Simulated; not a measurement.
**H8C10 in a box: levels of theory**

The task, for H8C10 in a box: compare levels of theory; the runs are relaxing the atoms and single point.

Computed with an electronic-structure code (DFT PBE+D3(BJ), scalar-relativistic, plane waves, PAW, and further levels as typed in the inputs, unless a step's input says otherwise).

## (1) The starting structure

It takes space group Pmmm (No. 47, orthorhombic). Conventional cell: a = 11.000 Å, b = 15.520 Å, c = 16.807 Å, α = 90.00°, β = 90.00°, γ = 90.00°. Around C (site symmetry m2m) lie 3 C at 1.42 Å. C (site symmetry m) has 1 H at 1.09 Å as nearest neighbours. H (site symmetry m) is surrounded by 1 C at 1.09 Å.

Coordinates:

```
CELL_PARAMETERS angstrom
16.80745 0.00000 0.00000
0.00000 15.52000 0.00000
0.00000 0.00000 11.00000
ATOMIC_POSITIONS crystal
C 0.49999 0.54575 0.50000
C 0.42682 0.59149 0.50000
C 0.35365 0.54575 0.50000
C 0.35365 0.45425 0.50000
C 0.42682 0.40851 0.50000
C 0.49999 0.45425 0.50000
C 0.64635 0.54575 0.50000
C 0.57318 0.59149 0.50000
C 0.57318 0.40851 0.50000
C 0.64635 0.45425 0.50000
H 0.42682 0.66173 0.50000
H 0.29749 0.58086 0.50000
H 0.29749 0.41914 0.50000
H 0.42682 0.33827 0.50000
H 0.70251 0.58086 0.50000
H 0.57320 0.66173 0.50000
H 0.57320 0.33827 0.50000
H 0.70251 0.41914 0.50000
```

## (2) Relaxing the atoms: H8C10 in a box, no spin

input.yaml reads:

```yaml
crystal:
  lattice:
    - [16.807447527, 0.0, 0.0]
    - [0.0, 15.52, 0.0]
    - [0.0, 0.0, 11.0]
  atoms:
    - { symbol: C, position: [0.499985487, 0.5457474227, 0.5] }
    - { symbol: C, position: [0.4268181562, 0.5914948454, 0.5] }
    - { symbol: C, position: [0.3536508254, 0.5457474227, 0.5] }
    - { symbol: C, position: [0.3536508254, 0.4542525773, 0.5] }
    - { symbol: C, position: [0.4268181562, 0.4085051546, 0.5] }
    - { symbol: C, position: [0.499985487, 0.4542525773, 0.5] }
    - { symbol: C, position: [0.6463491746, 0.5457474227, 0.5] }
    - { symbol: C, position: [0.5731818438, 0.5914948454, 0.5] }
    - { symbol: C, position: [0.5731818438, 0.4085051546, 0.5] }
    - { symbol: C, position: [0.6463491746, 0.4542525773, 0.5] }
    - { symbol: H, position: [0.4268181562, 0.6617268041, 0.5] }
    - { symbol: H, position: [0.29748717, 0.5808634021, 0.5] }
    - { symbol: H, position: [0.29748717, 0.4191365979, 0.5] }
    - { symbol: H, position: [0.4268181562, 0.3382731959, 0.5] }
    - { symbol: H, position: [0.70251283, 0.5808634021, 0.5] }
    - { symbol: H, position: [0.5732041244, 0.6617268, 0.5] }
    - { symbol: H, position: [0.5732041244, 0.3382732, 0.5] }
    - { symbol: H, position: [0.70251283, 0.4191365979, 0.5] }
scf:
  occupations: { method: fixed }
output:
  forces: true
  write_density: true
  write_potential: true
  elf: true
  volumetric_format: npy
hamiltonian:
  xc: pbe
  dispersion: d3bj
kpoints:
  mp_grid: { grid: [1, 1, 1] }
relax:
  f_tol: 0.005
  max_steps: 80
```

The run is started by

```
> dft run input.yaml --threads 8 --pin off --max-ram 14336MiB --backend cpu --events-out ev --progress --plain --runs-dir out
```

Output:

```text
Warning: at least one further symmetry operation maps every atom of the structure, as the run holds it, onto an atom to within 3.08e-5 (fractional), and is not used: no operation is sought that the atoms, as the run holds them, miss by more than 2.00e-5, twice crystal.symmetry.tolerance (1.0e-5). The run uses 4 unitary operations. The run imposes no operation that its atoms and lattice do not hold. Figures that only the operations left out would make equal are not made equal, and some can differ by far more than the structure misses those operations by: interpolated phonon frequencies and what the tetrahedron methods give by atom among them (crystal.symmetry.tolerance lists what is known). If the more symmetric structure is meant (of a frozen-density pass: in the run whose state it reads), write the positions to more decimals or symmetrise them. If the atoms are displaced on purpose, the operation is rightly left out
Warning: RAYON_NUM_THREADS=8 ignored (pool sized by the plan → 8); use --threads N
Engine: dft, x86_64-unknown-linux-gnu
Pseudopotentials: kind: paw
Pseudopotential: C, paw, valence charge 4, recommended cutoff 420 eV (normal), C.paw
Pseudopotential: H, paw, valence charge 1, recommended cutoff 420 eV (normal), H.paw
Functional definition: PBE
  parameter kappa = 0.804
  parameter beta = 0.06672455060314922
  exchange = pbe_x(kappa = kappa, mu = beta*pi^2/3)
  correlation = pbe_c(beta = beta)
Crystal: 18 atoms, lattice volume = 2869.367 Å³
Basis set: ecut = 420 eV, 56091 PW (Γ), exchange–correlation on 240×216×150 points (8 copies of the dense FFT grid, shifted against one another)
Bands: 42, of which v1, the nominal top of the filled ones, is band 24 counted from 1 (23 counted from 0)
Symmetry: 4 space group operations
Space group: Pmm2 (ITA 25), of the structure as read, at distance tolerance 1.4e-4 Å
k-points: 1
Non-local potential: C, projectors of the file, l = 0: 2, l = 1: 2, l = 2: 1
Non-local potential: H, projectors of the file, l = 0: 2, l = 1: 1
PAW form: soft (Blöchl's): semilocal exchange-correlation on the pseudo side does not see the compensation charge
PAW one-centre angular grid: C, 110 points (default); XC on 64 Gauss nodes
PAW one-centre angular grid: H, 110 points (default); XC on 64 Gauss nodes
Initial density: superposition of atomic densities (neutral atoms: chi_scale 0, normalization atom), corrected by the library's trained network
Initial wavefunctions: pseudopotential atomic-orbital guess
Functional: x = pbe(κ = 0.804, μ = 0.2195149727645171), c = pbe(β = 0.06672455060314922)
SCF iter   1: F=—  HF=-2637.073396 eV  |F-HF|=—  |Δ(HF+E_count)|=         —  Δρ=9.25e-4  dr2=8.10e-2  ethr=1.77e-3  ⟨swp⟩=5.0  Hψ=164  notcnv=0  defer=16
preconditioner: auto → Resta (q_TF=auto, 1.380 Å⁻¹)  ε∞=1.2  [insulator: Δε(μ)=3.086 eV  Ē_g=11.475 eV  n_scr=124 (ndim 8)  ℏωp=4.5 eV  f_vac=0.886  ε∞_Penn≈1.2  vacuum switching on, ρ_ref=9.5e-3 e/Å³]
SCF iter   2: F=—  HF=-2637.063554 eV  |F-HF|=—  |Δ(HF+E_count)|=   9.84e-3  Δρ=7.10e-4  dr2=1.86e-2  ethr=1.69e-4  ⟨swp⟩=3.0  Hψ=69  notcnv=0  defer=16
SCF iter   3: F=—  HF=-2637.063899 eV  |F-HF|=—  |Δ(HF+E_count)|=   3.45e-4  Δρ=3.09e-4  dr2=3.63e-3  ethr=3.88e-5  ⟨swp⟩=3.0  Hψ=49  notcnv=0  defer=16
SCF iter   4: F=—  HF=-2637.065616 eV  |F-HF|=—  |Δ(HF+E_count)|=   1.72e-3  Δρ=1.31e-4  dr2=6.99e-4  ethr=7.56e-6  ⟨swp⟩=3.0  Hψ=49  notcnv=0  defer=16
SCF iter   5: F=—  HF=-2637.066583 eV  |F-HF|=—  |Δ(HF+E_count)|=   9.67e-4  Δρ=3.36e-5  dr2=3.56e-5  ethr=1.46e-6  ⟨swp⟩=2.0  Hψ=48  notcnv=0  defer=16
SCF iter   6: F=—  HF=-2637.066580 eV  |F-HF|=—  |Δ(HF+E_count)|=   3.56e-6  Δρ=1.06e-5  dr2=2.30e-6  ethr=7.41e-8  ⟨swp⟩=2.0  Hψ=64  notcnv=0  defer=16
SCF iter   7: F=-2637.066589 eV  HF=-2637.066589 eV  |F-HF|=2.21e-7  |Δ(HF+E_count)|=   9.30e-6  Δρ=2.81e-6  dr2=1.12e-7  ethr=1.30e-9  ⟨swp⟩=10.0  Hψ=237  notcnv=0
SCF 1 converged in 7 iterations: F = -2637.066589 eV  dr2 = 1.12e-7
relax step   1: F+E_penalty+E_count = -2637.06658931 eV  Δ(F+E_penalty+E_count) = +0.000e0 eV  max|allowed force component| = 1.473e0 eV/Å  Δτ_max = 0.0000 Å  (7 SCF iters, dr2 threshold 6.25e-7 eV, accepted)
Initial density: handed on by an earlier stage of this run
Initial wavefunctions: those handed on with the density
iter 1 solved again at ethr=1.10e-4 eV; its pass at ethr=3.10e-3 eV (dr2=5.30e-2 eV) is discarded
SCF iter   1: F=—  HF=-2637.223316 eV  |F-HF|=—  |Δ(HF+E_count)|=         —  Δρ=1.49e-3  dr2=5.67e-2  ethr=1.10e-4  ⟨swp⟩=1.0  Hψ=152  notcnv=0  defer=16
preconditioner: auto → Resta (q_TF=auto, 1.380 Å⁻¹)  ε∞=1.2  [insulator: Δε(μ)=3.286 eV  Ē_g=11.791 eV  n_scr=124 (ndim 8)  ℏωp=4.6 eV  f_vac=0.898  ε∞_Penn≈1.2  vacuum switching on, ρ_ref=1.0e-2 e/Å³]
SCF iter   2: F=—  HF=-2637.206815 eV  |F-HF|=—  |Δ(HF+E_count)|=   1.65e-2  Δρ=4.50e-4  dr2=3.92e-3  ethr=1.10e-4  ⟨swp⟩=3.0  Hψ=52  notcnv=0  defer=16
SCF iter   3: F=—  HF=-2637.206505 eV  |F-HF|=—  |Δ(HF+E_count)|=   3.10e-4  Δρ=2.23e-4  dr2=8.34e-4  ethr=8.18e-6  ⟨swp⟩=3.0  Hψ=53  notcnv=0  defer=16
SCF iter   4: F=—  HF=-2637.206599 eV  |F-HF|=—  |Δ(HF+E_count)|=   9.32e-5  Δρ=1.30e-4  dr2=5.24e-4  ethr=1.74e-6  ⟨swp⟩=2.0  Hψ=48  notcnv=0  defer=16
SCF iter   5: F=-2637.206512 eV  HF=-2637.206517 eV  |F-HF|=4.44e-6  |Δ(HF+E_count)|=   8.20e-5  Δρ=3.40e-5  dr2=2.01e-5  ethr=2.08e-7  ⟨swp⟩=10.0  Hψ=282  notcnv=0
SCF 2 converged in 5 iterations: F = -2637.206512 eV  dr2 = 2.01e-5
relax step   2: F+E_penalty+E_count = -2637.20651211 eV  Δ(F+E_penalty+E_count) = -1.399e-1 eV  max|allowed force component| = 6.211e-1 eV/Å  Δτ_max = 0.0190 Å  (5 SCF iters, dr2 threshold 1.00e-4 eV, accepted)
SCF iter   1: F=—  HF=-2637.232244 eV  |F-HF|=—  |Δ(HF+E_count)|=         —  Δρ=7.17e-4  dr2=1.20e-2  ethr=2.91e-4  ⟨swp⟩=4.0  Hψ=93  notcnv=0  defer=16
preconditioner: auto → Resta (q_TF=auto, 1.380 Å⁻¹)  ε∞=1.2  [insulator: Δε(μ)=3.413 eV  Ē_g=11.774 eV  n_scr=124 (ndim 8)  ℏωp=4.6 eV  f_vac=0.898  ε∞_Penn≈1.2  vacuum switching on, ρ_ref=1.0e-2 e/Å³]
SCF iter   2: F=—  HF=-2637.228289 eV  |F-HF|=—  |Δ(HF+E_count)|=   3.95e-3  Δρ=2.30e-4  dr2=7.80e-4  ethr=2.49e-5  ⟨swp⟩=2.0  Hψ=71  notcnv=0  defer=16
SCF iter   3: F=—  HF=-2637.228223 eV  |F-HF|=—  |Δ(HF+E_count)|=   6.65e-5  Δρ=9.91e-5  dr2=1.16e-4  ethr=1.63e-6  ⟨swp⟩=2.0  Hψ=50  notcnv=0  defer=16
SCF iter   4: F=-2637.228234 eV  HF=-2637.228244 eV  |F-HF|=1.04e-5  |Δ(HF+E_count)|=   2.10e-5  Δρ=2.42e-5  dr2=1.69e-5  ethr=5.02e-8  ⟨swp⟩=9.0  Hψ=282  notcnv=0
SCF 3 converged in 4 iterations: F = -2637.228234 eV  dr2 = 1.69e-5
relax step   3: F+E_penalty+E_count = -2637.22823356 eV  Δ(F+E_penalty+E_count) = -2.172e-2 eV  max|allowed force component| = 1.050e-1 eV/Å  Δτ_max = 0.0108 Å  (4 SCF iters, dr2 threshold 2.41e-5 eV, accepted)
SCF iter   1: F=—  HF=-2637.229628 eV  |F-HF|=—  |Δ(HF+E_count)|=         —  Δρ=2.04e-4  dr2=6.51e-4  ethr=5.83e-5  ⟨swp⟩=3.0  Hψ=94  notcnv=0  defer=16
preconditioner: auto → Resta (q_TF=auto, 1.380 Å⁻¹)  ε∞=1.2  [insulator: Δε(μ)=3.391 eV  Ē_g=11.693 eV  n_scr=124 (ndim 8)  ℏωp=4.6 eV  f_vac=0.897  ε∞_Penn≈1.2  vacuum switching on, ρ_ref=9.9e-3 e/Å³]
SCF iter   2: F=—  HF=-2637.229419 eV  |F-HF|=—  |Δ(HF+E_count)|=   2.10e-4  Δρ=9.28e-5  dr2=1.70e-4  ethr=1.36e-6  ⟨swp⟩=2.0  Hψ=68  notcnv=0  defer=16
SCF iter   3: F=—  HF=-2637.229413 eV  |F-HF|=—  |Δ(HF+E_count)|=   5.21e-6  Δρ=5.05e-5  dr2=6.52e-5  ethr=3.55e-7  ⟨swp⟩=2.0  Hψ=50  notcnv=0  defer=16
SCF iter   4: F=—  HF=-2637.229408 eV  |F-HF|=—  |Δ(HF+E_count)|=   5.62e-6  Δρ=9.01e-6  dr2=1.07e-6  ethr=1.36e-7  ⟨swp⟩=2.0  Hψ=42  notcnv=0  defer=16
SCF iter   5: F=-2637.229409 eV  HF=-2637.229409 eV  |F-HF|=6.52e-8  |Δ(HF+E_count)|=   9.40e-7  Δρ=3.01e-6  dr2=2.03e-7  ethr=1.43e-9  ⟨swp⟩=10.0  Hψ=233  notcnv=0
SCF 4 converged in 5 iterations: F = -2637.229409 eV  dr2 = 2.03e-7
relax step   4: F+E_penalty+E_count = -2637.22940879 eV  Δ(F+E_penalty+E_count) = -1.175e-3 eV  max|allowed force component| = 4.053e-3 eV/Å  Δτ_max = 0.0078 Å  (5 SCF iters, dr2 threshold 6.88e-7 eV, accepted)
iter 1 solved again at ethr=4.24e-10 eV; its pass at ethr=3.10e-3 eV (dr2=2.04e-7 eV) is discarded
SCF iter   1: F=—  HF=-2637.229541 eV  |F-HF|=—  |Δ(HF+E_count)|=         —  Δρ=3.01e-6  dr2=2.03e-7  ethr=4.24e-10  ⟨swp⟩=1.0  Hψ=108  notcnv=0  defer=16
preconditioner: auto → Resta (q_TF=auto, 1.380 Å⁻¹)  ε∞=1.2  [insulator: Δε(μ)=3.392 eV  Ē_g=11.694 eV  n_scr=124 (ndim 8)  ℏωp=4.6 eV  f_vac=0.897  ε∞_Penn≈1.2  vacuum switching on, ρ_ref=9.9e-3 e/Å³]
SCF iter   2: F=—  HF=-2637.229409 eV  |F-HF|=—  |Δ(HF+E_count)|=   1.33e-4  Δρ=1.48e-6  dr2=4.16e-8  ethr=4.24e-10  ⟨swp⟩=2.0  Hψ=52  notcnv=0  defer=16
SCF iter   3: F=-2637.229409 eV  HF=-2637.229409 eV  |F-HF|=9.73e-9  |Δ(HF+E_count)|=   3.66e-8  Δρ=6.96e-7  dr2=8.89e-9  ethr=5.21e-11  ⟨swp⟩=9.0  Hψ=214  notcnv=0
SCF 5 converged in 3 iterations: F = -2637.229409 eV  dr2 = 8.89e-9
relax step   5: F+E_penalty+E_count = -2637.22940884 eV  Δ(F+E_penalty+E_count) = -5.187e-8 eV  max|allowed force component| = 4.207e-3 eV/Å  Δτ_max = 0.0000 Å  (3 SCF iters, accepted)
NSCF: frozen V_eff on 1 k-points
the band table was solved once a step of the walk had ended and its energy, with any forces and stress, was formed, with the checks that follow a solve (546 applications of the Hamiltonian). They found nothing against the state; the energy, forces and stress were not computed again (output.eigenvalues in the input reference)
WARN: The output density's exchange-correlation potential varies sharply where the density is thin. Do not read a vacuum level from v_tot or v_xc, or from such a field of the output density. On a cell that repeats whose density bears no net charge and no dipole along the vacuum's axis use v_es (v_loc + v_h of the components); under efield.dipole_correction with no amplitude use v_es + v_field, which holds any external_charges[].barrier, or the levels of the report's work_function block, which leave it out; under a non-zero efield.amplitude the vacuum is tilted and has no level; on a cell that repeats and bears such a dipole with no correction it is tilted too, and efield.dipole_correction with no amplitude gives each side of its ramp a level where efield: is served; in a cell that repeats whose density bears a net charge (total_charge, or a fill off its count) it is curved and has none; of a slab under crystal.periodic whose density bears no net charge use v_es, which has a level on each side, short of where the two are joined; of another it falls or rises all the way out and has none; of a slab beside external_charges read slab_vacuum_level instead, which it has where they leave it neutral. The grid or the basis barely resolves most such structure, and the values can differ between equally converged runs; as a rule a tighter scf.convergence.dr2_threshold does not remove it. Where the density itself ripples (under the LDA too) a higher basis.ecutwfc lessens it. The files hold the spikes' plane waves up to the density's cutoff. Files: v_tot_of_output_density and the like, and their columns of v_z.tsv (output.write_potential); v_xc_of_output_density and the like, and their columns of v_comp_z.tsv (output.write_potential_components). Measured: with its Gaussian average of σ = 0.25 Å subtracted twice, the exchange-correlation potential is over 0.1 eV at 68 of the grid points where the equally averaged density (valence and model cores) is under 1e-3 e/Å³, and 0.228 eV at the most among them, at an averaged density of 2.2e-6 e/Å³. The input density's (outcome.potential() and, of a run that writes arrays, v_tot and v_xc) is over 0.1 eV, so measured, at 92 points of its own thin density, 0.224 eV at the most. See output.write_potential in the manual, Limitations
SCF converged after 3 iterations
Free energy (F): -2637.229409 eV
Harris-Foulkes:  -2637.229409 eV  (|F-HF|=9.73e-9)
Internal energy: -2637.229409 eV  (E = F + TS)
E sigma→0 (E₀):  -2637.229409 eV
Fermi energy:    -5.104844 eV
--- Per-component energies (eV) ---
  E_band       = -567.810783
  E_kinetic    = 1012.824492
  E_local      = -9743.382237  (includes V_loc(G=0)·N_el)
  E_nonlocal   = 287.770527
  E_hartree    = 4315.668276
  E_xc         = -549.111893
  E_vxc        = -682.741803  (∫ρ·V_xc dr)
  E_paw        = -997.969414  (= ΣΔE_a)
  E_vpaw       = -73.607109  (= ΣTr[D̂ρ^β])
  E_aug_tail   = -0.010907  (compensation charges beyond the density's cutoff)
  E_ewald      = 3037.560242
  E_disp       = -0.578496  (pairwise vdW)
  E_smearing   = -0.000000  (= −TS)
  E_closure    = -0.000000  (closes the sum)
  Σ components = -2637.229409   (vs F -2637.229409, Δ=0.00e0)
--- Forces (eV/Å), atoms counted from 1 ---
  atom   1  C      0.00007874     0.00420728     0.00000000
  atom   2  C     -0.00402240    -0.00237245     0.00000000
  atom   3  C      0.00081900    -0.00218566     0.00000000
  atom   4  C      0.00081900     0.00218566     0.00000000
  atom   5  C     -0.00402240     0.00237245     0.00000000
  atom   6  C      0.00007874    -0.00420728     0.00000000
  atom   7  C     -0.00094174    -0.00202302     0.00000000
  atom   8  C      0.00391444    -0.00225983     0.00000000
  atom   9  C      0.00391444     0.00225983     0.00000000
  atom  10  C     -0.00094174     0.00202302     0.00000000
  atom  11  H     -0.00211848     0.00387049     0.00000000
  atom  12  H     -0.00241652    -0.00252439     0.00000000
  atom  13  H     -0.00241652     0.00252439     0.00000000
  atom  14  H     -0.00211848    -0.00387049     0.00000000
  atom  15  H      0.00257045    -0.00248589     0.00000000
  atom  16  H      0.00211735     0.00375676     0.00000000
  atom  17  H      0.00211735    -0.00375676     0.00000000
  atom  18  H      0.00257045     0.00248589     0.00000000
  max |Σ_I F_I| component: 1.71e-6 eV/Å
--- Band table (eV) ---
  k-point 0: bands = ["-21.3785", "-20.0155", "-18.7827", "-17.9518", "-17.3724", "-15.0547", "-14.6861", "-14.3086", "-12.2885", "-12.0804", "-11.7436", "-10.4996", "-10.3905", "-9.7407", "-9.7392", "-9.3282", "-9.2852", "-8.5192", "-7.7747", "-7.7232", "-7.5304", "-6.7706", "-5.8361", "-5.1048", "-1.7131", "-0.9654", "-0.2392", "-0.2215", "0.1625", "0.2393", "0.4762", "0.6621", "0.7826", "0.8502", "1.0452", "1.0721", "1.1255", "1.3783", "1.4779", "1.4914", "1.5166", "1.5415"]
--- Relaxed structure (5 steps of the walk, 5 accepted, 0 SCFs on fresh bases) ---
  F+E_penalty+E_count = -2637.22940884 eV   max|allowed force component| = 4.207e-3 eV/Å
  atoms:
    - { symbol: C, position: [0.5000008069735324, 0.5462419389536401, 0.5] }
    - { symbol: C, position: [0.42606912922075746, 0.5903679044713641, 0.5] }
    - { symbol: C, position: [0.35525711929018955, 0.5455878301923921, 0.5] }
    - { symbol: C, position: [0.35525711929018955, 0.4544121698076081, 0.5] }
    - { symbol: C, position: [0.42606912922075746, 0.40963209552863583, 0.5] }
    - { symbol: C, position: [0.5000008069735324, 0.4537580610463599, 0.5] }
    - { symbol: C, position: [0.6447447173478569, 0.5455876313570495, 0.5] }
    - { symbol: C, position: [0.5739327276693226, 0.5903676903863933, 0.5] }
    - { symbol: C, position: [0.5739327276693226, 0.4096323096136066, 0.5] }
    - { symbol: C, position: [0.6447447173478569, 0.45441236864295065, 0.5] }
    - { symbol: H, position: [0.4262964272501631, 0.660680337094829, 0.5] }
    - { symbol: H, position: [0.29890077367509854, 0.58035728137327, 0.5] }
    - { symbol: H, position: [0.29890077367509854, 0.41964271862673, 0.5] }
    - { symbol: H, position: [0.4262964272501631, 0.33931966290517107, 0.5] }
    - { symbol: H, position: [0.7011005239088536, 0.5803575053966149, 0.5] }
    - { symbol: H, position: [0.5737055422642261, 0.660680347550368, 0.5] }
    - { symbol: H, position: [0.5737055422642261, 0.339319652449632, 0.5] }
    - { symbol: H, position: [0.7011005239088536, 0.41964249460338504, 0.5] }
```

Wall time 99 s (8 threads of AMD EPYC (Zen 3), shared host); peak memory 1.3 GiB.

Relaxation path:

| step | E - E(step 1) (eV/cell) | largest force component (eV/Å) |
| --- | --- | --- |
| 1 | 0.0000 | 1.4728 |
| 2 | -0.1399 | 0.6211 |
| 3 | -0.1616 | 0.1050 |
| 4 | -0.1628 | 0.0041 |
| 5 | -0.1628 | 0.0042 |

Step 1 is the start.

Density in a lattice plane of the grid's cell (edges 16.81 and 15.52 Å, at 0.500 of the third edge), which holds C and H.

Values in e/Å³, 12 rows by 12 columns:
```
0.00 0.00 0.00 0.00 0.00 0.00 0.00 0.00 0.00 0.00 0.00 0.00
0.00 0.00 0.00 0.00 0.00 0.00 0.00 0.00 0.00 0.00 0.00 0.00
0.00 0.00 0.00 0.00 0.00 0.01 0.00 0.01 0.00 0.00 0.00 0.00
0.00 0.00 0.00 0.00 0.01 1.27 0.05 1.27 0.01 0.00 0.00 0.00
0.00 0.00 0.00 0.07 1.24 1.95 1.18 1.95 1.24 0.07 0.00 0.00
0.00 0.00 0.00 0.01 1.24 0.20 1.85 0.20 1.24 0.01 0.00 0.00
0.00 0.00 0.00 0.07 1.24 1.95 1.18 1.95 1.24 0.07 0.00 0.00
0.00 0.00 0.00 0.00 0.01 1.27 0.05 1.27 0.01 0.00 0.00 0.00
0.00 0.00 0.00 0.00 0.00 0.01 0.00 0.01 0.00 0.00 0.00 0.00
0.00 0.00 0.00 0.00 0.00 0.00 0.00 0.00 0.00 0.00 0.00 0.00
0.00 0.00 0.00 0.00 0.00 0.00 0.00 0.00 0.00 0.00 0.00 0.00
0.00 0.00 0.00 0.00 0.00 0.00 0.00 0.00 0.00 0.00 0.00 0.00
```
Columns run along the first of these edges and rows up along the second, over one cell in 12 and 12 even steps from the bottom left corner. Atoms in the plane (fractional): C at (0.50, 0.55), C at (0.43, 0.59), C at (0.36, 0.55), C at (0.36, 0.45), C at (0.43, 0.41), C at (0.50, 0.45), C at (0.64, 0.55), C at (0.57, 0.59), C at (0.57, 0.41), C at (0.64, 0.45), H at (0.43, 0.66), H at (0.30, 0.58), H at (0.30, 0.42), H at (0.43, 0.34), H at (0.70, 0.58), H at (0.57, 0.66), H at (0.57, 0.34), H at (0.70, 0.42).

ELF in the same plane.

Values, 12 rows by 12 columns:
```
0.00 0.00 0.00 0.00 0.00 0.00 0.00 0.00 0.00 0.00 0.00 0.00
0.00 0.00 0.00 0.00 0.00 0.00 0.00 0.00 0.00 0.00 0.00 0.00
0.00 0.00 0.00 0.00 0.00 0.76 0.00 0.76 0.00 0.00 0.00 0.00
0.00 0.00 0.01 0.43 0.01 1.00 0.02 1.00 0.01 0.43 0.01 0.00
0.00 0.00 0.02 0.98 0.88 0.24 0.57 0.24 0.88 0.98 0.02 0.00
0.00 0.00 0.00 0.01 0.83 0.06 0.92 0.06 0.83 0.01 0.00 0.00
0.00 0.00 0.02 0.98 0.88 0.24 0.57 0.24 0.88 0.98 0.02 0.00
0.00 0.00 0.01 0.43 0.01 1.00 0.02 1.00 0.01 0.43 0.01 0.00
0.00 0.00 0.00 0.00 0.00 0.76 0.00 0.76 0.00 0.00 0.00 0.00
0.00 0.00 0.00 0.00 0.00 0.00 0.00 0.00 0.00 0.00 0.00 0.00
0.00 0.00 0.00 0.00 0.00 0.00 0.00 0.00 0.00 0.00 0.00 0.00
0.00 0.00 0.00 0.00 0.00 0.00 0.00 0.00 0.00 0.00 0.00 0.00
```
Columns run along the first of these edges and rows up along the second, over one cell in 12 and 12 even steps from the bottom left corner. Atoms in the plane (fractional): C at (0.50, 0.55), C at (0.43, 0.59), C at (0.36, 0.55), C at (0.36, 0.45), C at (0.43, 0.41), C at (0.50, 0.45), C at (0.64, 0.55), C at (0.57, 0.59), C at (0.57, 0.41), C at (0.64, 0.45), H at (0.43, 0.66), H at (0.30, 0.58), H at (0.30, 0.42), H at (0.43, 0.34), H at (0.70, 0.58), H at (0.57, 0.66), H at (0.57, 0.34), H at (0.70, 0.42).

Both are smooth fields of the valence electrons: close to the nuclei they are not physical.

Outside the cores ELF peaks at 1.00 at H; 0.93 on the C–C line, 0.7 Å from C.

[end of part 1 of 2]
